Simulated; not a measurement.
# C₅H₆O₂+ (doublet): energies up the ladder

Wanted for C₅H₆O₂+ (doublet): energies up the ladder. Charge +1. Spin multiplicity 2.

Computed with an electronic-structure code (the levels named in each step, unless a step's input says otherwise).

## (1) The starting structure

Bond lengths: C1–O2 1.414 Å, O2–C3 1.344 Å, C3–C4 1.364 Å, C4–C5 1.419 Å, C5–C6 1.355 Å, C3–O7 1.345 Å, C6–O7 1.359 Å, C1–H8 1.103 Å, C1–H9 1.084 Å, C1–H10 1.088 Å, C4–H11 1.069 Å, C5–H12 1.071 Å, C6–H13 1.070 Å. Angles (14 of 20 angles, heavy atoms first): C1–O2–C3 115.8°, O2–C3–C4 128.7°, O2–C3–O7 120.1°, C4–C3–O7 111.2°, C3–C4–C5 105.3°, C4–C5–C6 106.6°, C5–C6–O7 110.3°, C3–O7–C6 106.5°, O2–C1–H8 110.9°, O2–C1–H9 111.3°, O2–C1–H10 105.9°, C3–C4–H11 126.7°, C5–C4–H11 128.0°, C4–C5–H12 126.5°.

As a file:

```xyz
13

C     2.4190    0.2244   -0.0234
O     1.4111   -0.6271   -0.5324
C     0.1490   -0.2946   -0.2124
C    -1.0116   -0.9214   -0.5587
C    -2.0452   -0.1558    0.0412
C    -1.4402    0.8638    0.6979
O    -0.0917    0.7880    0.5483
H     2.2912    1.2532   -0.4004
H     2.4077    0.2433    1.0604
H     3.3616   -0.1842   -0.3806
H    -1.1076   -1.8030   -1.1552
H    -3.0966   -0.3488   -0.0182
H    -1.8134    1.6782    1.2837
```

## (2) A rough first relaxation, PBE-D4/def2-SVP

File input.yaml:

```yaml
crystal:
  periodic: [false, false, false]
  atoms:
    - { symbol: C, position_ang: [2.41897, 0.2244, -0.02338] }
    - { symbol: O, position_ang: [1.41106, -0.62706, -0.5324] }
    - { symbol: C, position_ang: [0.14897, -0.2946, -0.21245] }
    - { symbol: C, position_ang: [-1.01162, -0.92144, -0.55874] }
    - { symbol: C, position_ang: [-2.04525, -0.15576, 0.04121] }
    - { symbol: C, position_ang: [-1.44018, 0.86378, 0.69789] }
    - { symbol: O, position_ang: [-0.09167, 0.78799, 0.54826] }
    - { symbol: H, position_ang: [2.29122, 1.25325, -0.40037] }
    - { symbol: H, position_ang: [2.40768, 0.24326, 1.06042] }
    - { symbol: H, position_ang: [3.36159, -0.18423, -0.38059] }
    - { symbol: H, position_ang: [-1.10762, -1.80299, -1.15519] }
    - { symbol: H, position_ang: [-3.09665, -0.34885, -0.01816] }
    - { symbol: H, position_ang: [-1.81336, 1.6782, 1.28371] }
magnetization:
  spin_polarized: true
  initial_magnetization: 1
total_charge: 1
basis:
  gaussian: { orbitals: def2-SVP }
hamiltonian:
  xc: pbe
  dispersion: d4
relax:
  f_tol: 0.03
  max_steps: 200
```

Run with:

```
> dft run input.yaml --threads 4 --pin off --max-ram 10240MiB --backend cpu --events-out ev --progress --plain --runs-dir out
```

Output, cut to the lines that bear on the results:

```text
Warning: RAYON_NUM_THREADS=4 ignored (pool sized by the plan → 4); use --threads N
[...]
Functional definition: PBE
[...]
1424 factors; their error is unknown
[...]
mean field -9349.93848172 eV, -343.6039015872 hartree, gradient 1.2e-5 eV, S^2 0.754844; 0 other end points of the search recorded, 0 dependent functions left out
[...]
reference -9349.93851883 eV, -343.6039029509 hartree; 26, 25 occupied and 102, 103 virtual orbitals, 1424 factors
relax step   1: F+E_penalty+E_count = -9350.19310504 eV  Δ(F+E_penalty+E_count) = +0.000e0 eV  max|allowed force component| = 3.683e0 eV/Å  Δτ_max = 0.0000 Å  (37 SCF iters, accepted)
[...]
relax step   4: F+E_penalty+E_count = -9350.53343600 eV  Δ(F+E_penalty+E_count) = -3.479e-3 eV  max|allowed force component| = 6.701e-2 eV/Å  Δτ_max = 0.0144 Å  (35 SCF iters, accepted)
[...]
relax step   5: F+E_penalty+E_count = -9350.53380725 eV  Δ(F+E_penalty+E_count) = -3.713e-4 eV  max|allowed force component| = 1.299e-2 eV/Å  Δτ_max = 0.0058 Å  (29 SCF iters, accepted)
1424 factors; their error is unknown
[...]
mean field -9350.28246380 eV, -343.6165426957 hartree, gradient 1.9e-5 eV, S^2 0.755858; 1 other end points of the search recorded, 0 dependent functions left out
[...]
reference -9350.28250115 eV, -343.6165440680 hartree; 26, 25 occupied and 102, 103 virtual orbitals, 1424 factors
Total energy: -9350.53384459 eV, -343.6257807693 hartree
Atom 0 at     2.493749     0.241013    -0.023341 Å, force    -0.001714     0.000795     0.004293 eV/Å
Atom 1 at     1.363116    -0.563205    -0.490593 Å, force    -0.008135    -0.007375    -0.004454 eV/Å
Atom 2 at     0.153772    -0.260117    -0.192438 Å, force    -0.005831    -0.001181     0.003185 eV/Å
Atom 3 at    -1.050793    -0.933995    -0.564748 Å, force     0.001818     0.005493    -0.003571 eV/Å
Atom 4 at    -2.080461    -0.193830     0.018667 Å, force    -0.002617    -0.006906     0.004853 eV/Å
Atom 5 at    -1.475399     0.873022     0.707367 Å, force     0.003129     0.000580    -0.011444 eV/Å
Atom 6 at    -0.115316     0.827152     0.573876 Å, force    -0.004657     0.000127     0.004833 eV/Å
Atom 7 at     2.393547     1.269775    -0.418915 Å, force     0.001200    -0.001294     0.000594 eV/Å
Atom 8 at     2.503066     0.243596     1.083451 Å, force     0.000510     0.000081    -0.005119 eV/Å
Atom 9 at     3.385009    -0.261836    -0.431827 Å, force     0.000352     0.001777     0.000832 eV/Å
Atom 10 at    -1.107220    -1.839001    -1.181551 Å, force     0.012986     0.003962     0.001430 eV/Å
Atom 11 at    -3.158818    -0.389999    -0.036336 Å, force     0.003150     0.008805     0.006674 eV/Å
Atom 12 at    -1.871112     1.703375     1.306598 Å, force    -0.000192    -0.004863    -0.002106 eV/Å
Dipole moment:    -0.128965     0.105994     0.082203 e Å
```

Wall time 22 s (4 threads of Arm Neoverse N1, shared host); peak memory 0.21 GiB.

Relaxation path:

| step | E - E(step 1) (eV) | largest force component (eV/Å) |
| --- | --- | --- |
| 1 | 0.0000 | 3.6825 |
| 2 | -0.2714 | 2.0365 |
| 3 | -0.3369 | 0.2695 |
| 4 | -0.3403 | 0.0670 |
| 5 | -0.3407 | 0.0130 |

Step 1 is the start.

Before: Bond lengths: C1–O2 1.414 Å, O2–C3 1.344 Å, C3–C4 1.364 Å, C4–C5 1.419 Å, C5–C6 1.355 Å, C3–O7 1.345 Å, C6–O7 1.359 Å, C1–H8 1.103 Å, C1–H9 1.084 Å, C1–H10 1.088 Å, C4–H11 1.069 Å, C5–H12 1.071 Å, C6–H13 1.070 Å. Angles (14 of 20 angles, heavy atoms first): C1–O2–C3 115.8°, O2–C3–C4 128.7°, O2–C3–O7 120.1°, C4–C3–O7 111.2°, C3–C4–C5 105.3°, C4–C5–C6 106.6°, C5–C6–O7 110.3°, C3–O7–C6 106.5°, O2–C1–H8 110.9°, O2–C1–H9 111.3°, O2–C1–H10 105.9°, C3–C4–H11 126.7°, C5–C4–H11 128.0°, C4–C5–H12 126.5°.

After: Bond lengths: C1–O2 1.464 Å, O2–C3 1.282 Å, C3–C4 1.430 Å, C4–C5 1.396 Å, C5–C6 1.407 Å, C3–O7 1.357 Å, C6–O7 1.367 Å, C1–H8 1.107 Å, C1–H9 1.107 Å, C1–H10 1.102 Å, C4–H11 1.097 Å, C5–H12 1.097 Å, C6–H13 1.098 Å. Angles (14 of 20 angles, heavy atoms first): C1–O2–C3 121.6°, O2–C3–C4 128.5°, O2–C3–O7 120.5°, C4–C3–O7 111.0°, C3–C4–C5 105.2°, C4–C5–C6 106.8°, C5–C6–O7 110.8°, C3–O7–C6 106.2°, O2–C1–H8 109.1°, O2–C1–H9 109.1°, O2–C1–H10 104.8°, C3–C4–H11 125.4°, C5–C4–H11 129.4°, C4–C5–H12 127.5°.

## (3) Relaxation, PBE0-D4/def2-TZVP

File input.yaml:

```yaml
crystal:
  periodic: [false, false, false]
  atoms:
    - { symbol: C, position_ang: [2.49374934, 0.24101262, -0.02334142] }
    - { symbol: O, position_ang: [1.36311606, -0.56320487, -0.49059291] }
    - { symbol: C, position_ang: [0.15377172, -0.26011675, -0.1924382] }
    - { symbol: C, position_ang: [-1.05079271, -0.9339949, -0.56474789] }
    - { symbol: C, position_ang: [-2.0804613, -0.19382979, 0.01866688] }
    - { symbol: C, position_ang: [-1.47539931, 0.87302162, 0.70736694] }
    - { symbol: O, position_ang: [-0.11531589, 0.82715221, 0.57387626] }
    - { symbol: H, position_ang: [2.39354729, 1.26977531, -0.41891495] }
    - { symbol: H, position_ang: [2.50306605, 0.24359643, 1.08345112] }
    - { symbol: H, position_ang: [3.38500916, -0.26183641, -0.43182727] }
    - { symbol: H, position_ang: [-1.10722032, -1.83900145, -1.18155054] }
    - { symbol: H, position_ang: [-3.15881787, -0.38999893, -0.03633612] }
    - { symbol: H, position_ang: [-1.87111222, 1.7033749, 1.3065981] }
magnetization:
  spin_polarized: true
  initial_magnetization: 1
total_charge: 1
basis:
  gaussian: { orbitals: def2-TZVP }
hamiltonian:
  xc: pbe0
  dispersion: d4
relax:
  f_tol: 0.004
  max_steps: 150
```

Run with:

```
> dft run input.yaml --threads 4 --pin off --max-ram 10240MiB --backend cpu --events-out ev --progress --plain --runs-dir out
```

Output, cut to the lines that bear on the results:

```text
Warning: RAYON_NUM_THREADS=4 ignored (pool sized by the plan → 4); use --threads N
[...]
Functional definition: PBE0
[...]
1466 factors; their error is unknown
[...]
mean field -9360.98763727 eV, -344.0099505643 hartree, gradient 1.6e-5 eV, S^2 0.767293; 0 other end points of the search recorded, 0 dependent functions left out
[...]
reference -9360.98767025 eV, -344.0099517765 hartree; 26, 25 occupied and 227, 228 virtual orbitals, 1466 factors
relax step   1: F+E_penalty+E_count = -9361.19817723 eV  Δ(F+E_penalty+E_count) = +0.000e0 eV  max|allowed force component| = 8.268e-1 eV/Å  Δτ_max = 0.0000 Å  (41 SCF iters, accepted)
[...]
relax step   5: F+E_penalty+E_count = -9361.27524172 eV  Δ(F+E_penalty+E_count) = -8.337e-5 eV  max|allowed force component| = 5.757e-3 eV/Å  Δτ_max = 0.0023 Å  (41 SCF iters, accepted)
[...]
Atom 3 at    -1.039593    -0.921869    -0.557674 Å, force    -0.000571    -0.000085     0.000137 eV/Å
Atom 4 at    -2.055689    -0.191209     0.019339 Å, force     0.001447     0.000504     0.000165 eV/Å
Atom 5 at    -1.457682     0.863094     0.698143 Å, force    -0.000450    -0.000395    -0.000196 eV/Å
Atom 6 at    -0.106334     0.815345     0.564713 Å, force    -0.000969     0.000032     0.000096 eV/Å
Atom 7 at     2.363856     1.252804    -0.412580 Å, force    -0.000094     0.000398     0.000940 eV/Å
Atom 8 at     2.472549     0.239188     1.068695 Å, force    -0.000129     0.000872     0.000047 eV/Å
Atom 9 at     3.343604    -0.251466    -0.422431 Å, force     0.000269    -0.000392    -0.000303 eV/Å
Atom 10 at    -1.090244    -1.812409    -1.164891 Å, force     0.000439     0.000087     0.000000 eV/Å
Atom 11 at    -3.117240    -0.379961    -0.031077 Å, force    -0.000034    -0.000135    -0.000087 eV/Å
Atom 12 at    -1.847529     1.679379     1.287242 Å, force     0.000136     0.000358     0.000225 eV/Å
Dipole moment:    -0.178689     0.096129     0.079246 e Å
```

Wall time 94 s (4 threads of Arm Neoverse N1, shared host); peak memory 0.91 GiB.

The steps of the relaxation:

| step | energy from step 1 (eV) | largest force component (eV/Å) |
| --- | --- | --- |
| 1 | 0.0000 | 0.8268 |
| 2 | -0.0701 | 0.3102 |
| 3 | -0.0769 | 0.0743 |
| 4 | -0.0770 | 0.0461 |
| 5 | -0.0771 | 0.0058 |
| 6 | -0.0771 | 0.0017 |

Step 1 is the start.

Before: Bond lengths: C1–O2 1.464 Å, O2–C3 1.282 Å, C3–C4 1.430 Å, C4–C5 1.396 Å, C5–C6 1.407 Å, C3–O7 1.357 Å, C6–O7 1.367 Å, C1–H8 1.107 Å, C1–H9 1.107 Å, C1–H10 1.102 Å, C4–H11 1.097 Å, C5–H12 1.097 Å, C6–H13 1.098 Å. Angles (14 of 20 angles, heavy atoms first): C1–O2–C3 121.6°, O2–C3–C4 128.5°, O2–C3–O7 120.5°, C4–C3–O7 111.0°, C3–C4–C5 105.2°, C4–C5–C6 106.8°, C5–C6–O7 110.8°, C3–O7–C6 106.2°, O2–C1–H8 109.1°, O2–C1–H9 109.1°, O2–C1–H10 104.8°, C3–C4–H11 125.4°, C5–C4–H11 129.4°, C4–C5–H12 127.5°.

After: Bond lengths: C1–O2 1.458 Å, O2–C3 1.265 Å, C3–C4 1.417 Å, C4–C5 1.378 Å, C5–C6 1.389 Å, C3–O7 1.336 Å, C6–O7 1.359 Å, C1–H8 1.089 Å, C1–H9 1.089 Å, C1–H10 1.085 Å, C4–H11 1.079 Å, C5–H12 1.079 Å, C6–H13 1.080 Å. Angles (14 of 20 angles, heavy atoms first): C1–O2–C3 120.8°, O2–C3–C4 128.1°, O2–C3–O7 120.9°, C4–C3–O7 111.0°, C3–C4–C5 105.3°, C4–C5–C6 106.8°, C5–C6–O7 110.7°, C3–O7–C6 106.2°, O2–C1–H8 109.0°, O2–C1–H9 109.0°, O2–C1–H10 104.5°, C3–C4–H11 125.0°, C5–C4–H11 129.7°, C4–C5–H12 127.8°.

## (4) Relaxation, PBE0-D4/def2-SVP

File input.yaml:

```yaml
crystal:
  periodic: [false, false, false]
  atoms:
    - { symbol: C, position_ang: [2.46592847, 0.24246077, -0.02000055] }
    - { symbol: O, position_ang: [1.34580714, -0.56355084, -0.48951867] }
    - { symbol: C, position_ang: [0.15570689, -0.25585511, -0.18975077] }
    - { symbol: C, position_ang: [-1.03959282, -0.92186938, -0.55767403] }
    - { symbol: C, position_ang: [-2.05568901, -0.19120937, 0.01933903] }
    - { symbol: C, position_ang: [-1.45768177, 0.86309382, 0.69814329] }
    - { symbol: O, position_ang: [-0.10633369, 0.81534511, 0.564713] }
    - { symbol: H, position_ang: [2.36385571, 1.25280414, -0.41257968] }
    - { symbol: H, position_ang: [2.47254863, 0.23918817, 1.0686955] }
    - { symbol: H, position_ang: [3.34360398, -0.25146581, -0.42243124] }
    - { symbol: H, position_ang: [-1.09024442, -1.81240942, -1.16489116] }
    - { symbol: H, position_ang: [-3.11724019, -0.37996138, -0.03107704] }
    - { symbol: H, position_ang: [-1.84752892, 1.67937929, 1.28724231] }
magnetization:
  spin_polarized: true
  initial_magnetization: 1
total_charge: 1
basis:
  gaussian: { orbitals: def2-SVP }
hamiltonian:
  xc: pbe0
  dispersion: d4
relax:
  f_tol: 0.004
  max_steps: 80
```

Run with:

```
> dft run input.yaml --threads 4 --pin off --max-ram 10240MiB --backend cpu --events-out ev --progress --plain --runs-dir out
```

Output:

```text
Warning: RAYON_NUM_THREADS=4 ignored (pool sized by the plan → 4); use --threads N
The last accepted step is kept in <dir> (removed where the run ends without a failure and the disk answers)
Engine: dft, aarch64-unknown-linux-gnu
[... 1 set-up line as earlier in the session ...]
  parameter a = 0.25
  parameter kappa = 0.804
  parameter beta = 0.06672455060314922
  exchange = (1 - a)*pbe_x(kappa = kappa, mu = beta*pi^2/3) + a*exact_x
  correlation = pbe_c(beta = beta)
1449 factors; integrals over basis functions are off by at most 3.3e-4 eV
mean field evaluation 1: about -9342.7342 eV, gradient 4.2e1 eV
mean field evaluation 2: about -9342.6142 eV, gradient 4.4e1 eV
mean field evaluation 4: about -9350.5175 eV, gradient 2.4e0 eV
mean field evaluation 8: about -9350.6156 eV, gradient 1.9e-1 eV
mean field evaluation 16: about -9350.6161 eV, gradient 6.5e-4 eV
mean field -9350.61611747 eV, -343.6288042416 hartree, gradient 6.1e-5 eV, S^2 0.766531; 0 other end points of the search recorded, 0 dependent functions left out
the calculation of the forces begins
reference -9350.61614305 eV, -343.6288051820 hartree; 26, 25 occupied and 102, 103 virtual orbitals, 1449 factors
relax step   1: F+E_penalty+E_count = -9350.82844048 eV  Δ(F+E_penalty+E_count) = +0.000e0 eV  max|allowed force component| = 3.808e-1 eV/Å  Δτ_max = 0.0000 Å  (35 SCF iters, accepted)
these checks for a lower state are left out or cut short: starts, cluster_reference, orbital_swaps, neighbouring_geometries, increment
1449 factors; integrals over basis functions are off by at most 3.5e-4 eV
mean field -9350.63042503 eV, -343.6293300351 hartree, gradient 1.7e-5 eV, S^2 0.766788; 0 other end points of the search recorded, 0 dependent functions left out
the calculation of the forces begins
reference -9350.63045070 eV, -343.6293309781 hartree; 26, 25 occupied and 102, 103 virtual orbitals, 1449 factors
relax step   2: F+E_penalty+E_count = -9350.84241039 eV  Δ(F+E_penalty+E_count) = -1.397e-2 eV  max|allowed force component| = 1.298e-1 eV/Å  Δτ_max = 0.0134 Å  (38 SCF iters, accepted)
these checks for a lower state are left out or cut short: starts, cluster_reference, orbital_swaps, neighbouring_geometries, increment
1449 factors; integrals over basis functions are off by at most 3.5e-4 eV
mean field evaluation 32: about -9350.6322 eV, gradient 7.4e-4 eV
mean field -9350.63216874 eV, -343.6293941150 hartree, gradient 1.5e-5 eV, S^2 0.766885; 0 other end points of the search recorded, 0 dependent functions left out
the calculation of the forces begins
reference -9350.63219444 eV, -343.6293950596 hartree; 26, 25 occupied and 102, 103 virtual orbitals, 1449 factors
relax step   3: F+E_penalty+E_count = -9350.84399099 eV  Δ(F+E_penalty+E_count) = -1.581e-3 eV  max|allowed force component| = 5.052e-2 eV/Å  Δτ_max = 0.0063 Å  (30 SCF iters, accepted)
these checks for a lower state are left out or cut short: starts, cluster_reference, orbital_swaps, neighbouring_geometries, increment
1449 factors; integrals over basis functions are off by at most 3.5e-4 eV
mean field -9350.63229186 eV, -343.6293986397 hartree, gradient 2.4e-5 eV, S^2 0.766855; 0 other end points of the search recorded, 0 dependent functions left out
the calculation of the forces begins
reference -9350.63231758 eV, -343.6293995847 hartree; 26, 25 occupied and 102, 103 virtual orbitals, 1449 factors
relax step   4: F+E_penalty+E_count = -9350.84410330 eV  Δ(F+E_penalty+E_count) = -1.123e-4 eV  max|allowed force component| = 1.412e-2 eV/Å  Δτ_max = 0.0022 Å  (29 SCF iters, accepted)
these checks for a lower state are left out or cut short: starts, cluster_reference, orbital_swaps, neighbouring_geometries, increment
1449 factors; integrals over basis functions are off by at most 3.5e-4 eV
mean field -9350.63233970 eV, -343.6294003976 hartree, gradient 4.5e-5 eV, S^2 0.766837; 0 other end points of the search recorded, 0 dependent functions left out
the calculation of the forces begins
reference -9350.63236541 eV, -343.6294013427 hartree; 26, 25 occupied and 102, 103 virtual orbitals, 1449 factors
relax step   5: F+E_penalty+E_count = -9350.84411951 eV  Δ(F+E_penalty+E_count) = -1.621e-5 eV  max|allowed force component| = 3.043e-3 eV/Å  Δτ_max = 0.0021 Å  (27 SCF iters, accepted)
1449 factors; integrals over basis functions are off by at most 3.5e-4 eV
mean field evaluation 64: about -9350.6323 eV, gradient 7.3e-4 eV
mean field -9350.63233970 eV, -343.6294003976 hartree, gradient 4.5e-5 eV, S^2 0.766837; 1 other end points of the search recorded, 0 dependent functions left out
the calculation of the forces begins
reference -9350.63236541 eV, -343.6294013427 hartree; 26, 25 occupied and 102, 103 virtual orbitals, 1449 factors
Total energy: -9350.84414523 eV, -343.6371841074 hartree
Atom 0 at     2.473458     0.239156    -0.022807 Å, force     0.003043     0.002119     0.001193 eV/Å
Atom 1 at     1.349049    -0.552777    -0.482306 Å, force    -0.001902     0.002356     0.001870 eV/Å
Atom 2 at     0.155405    -0.253078    -0.187803 Å, force    -0.000916    -0.002972    -0.002292 eV/Å
Atom 3 at    -1.042717    -0.926099    -0.560316 Å, force     0.002397     0.000812     0.000668 eV/Å
Atom 4 at    -2.064852    -0.193020     0.018784 Å, force     0.000211     0.001267     0.000595 eV/Å
Atom 5 at    -1.462625     0.866900     0.701050 Å, force     0.000812    -0.002086    -0.001273 eV/Å
Atom 6 at    -0.114287     0.814764     0.564859 Å, force     0.000218     0.001862     0.001260 eV/Å
Atom 7 at     2.378335     1.259938    -0.415500 Å, force    -0.001437    -0.001094    -0.000495 eV/Å
Atom 8 at     2.487946     0.239752     1.074929 Å, force    -0.001423    -0.000996    -0.000692 eV/Å
Atom 9 at     3.356922    -0.260301    -0.429700 Å, force    -0.001654    -0.001295    -0.000780 eV/Å
Atom 10 at    -1.091270    -1.824925    -1.173345 Å, force    -0.000129     0.000835     0.000592 eV/Å
Atom 11 at    -3.136148    -0.385236    -0.033274 Å, force     0.000968     0.000034    -0.000066 eV/Å
Atom 12 at    -1.856074     1.690874     1.295637 Å, force    -0.000188    -0.000843    -0.000580 eV/Å
Dipole moment:    -0.167967     0.108089     0.086632 e Å
```

Run time: 33 s. Hardware: 4 threads of Arm Neoverse N1, shared host; peak memory 0.48 GiB.

Relaxation path:

| step | energy from step 1 (eV) | largest force component (eV/Å) |
| --- | --- | --- |
| 1 | 0.0000 | 0.3808 |
| 2 | -0.0140 | 0.1298 |
| 3 | -0.0156 | 0.0505 |
| 4 | -0.0157 | 0.0141 |
| 5 | -0.0157 | 0.0030 |

Step 1 is the start.

Before: Bond lengths: C1–O2 1.458 Å, O2–C3 1.265 Å, C3–C4 1.417 Å, C4–C5 1.378 Å, C5–C6 1.389 Å, C3–O7 1.336 Å, C6–O7 1.359 Å, C1–H8 1.089 Å, C1–H9 1.089 Å, C1–H10 1.085 Å, C4–H11 1.079 Å, C5–H12 1.079 Å, C6–H13 1.080 Å. Angles (14 of 20 angles, heavy atoms first): C1–O2–C3 120.8°, O2–C3–C4 128.1°, O2–C3–O7 120.9°, C4–C3–O7 111.0°, C3–C4–C5 105.3°, C4–C5–C6 106.8°, C5–C6–O7 110.7°, C3–O7–C6 106.2°, O2–C1–H8 109.0°, O2–C1–H9 109.0°, O2–C1–H10 104.5°, C3–C4–H11 125.0°, C5–C4–H11 129.7°, C4–C5–H12 127.8°.

After: Bond lengths: C1–O2 1.450 Å, O2–C3 1.265 Å, C3–C4 1.424 Å, C4–C5 1.385 Å, C5–C6 1.397 Å, C3–O7 1.334 Å, C6–O7 1.356 Å, C1–H8 1.098 Å, C1–H9 1.098 Å, C1–H10 1.093 Å, C4–H11 1.089 Å, C5–H12 1.090 Å, C6–H13 1.090 Å. Angles (14 of 20 angles, heavy atoms first): C1–O2–C3 121.9°, O2–C3–C4 128.4°, O2–C3–O7 120.8°, C4–C3–O7 110.8°, C3–C4–C5 105.2°, C4–C5–C6 106.7°, C5–C6–O7 110.5°, C3–O7–C6 106.8°, O2–C1–H8 109.1°, O2–C1–H9 109.1°, O2–C1–H10 105.0°, C3–C4–H11 125.1°, C5–C4–H11 129.7°, C4–C5–H12 127.8°.

(Part 1 of 2 ends here.)
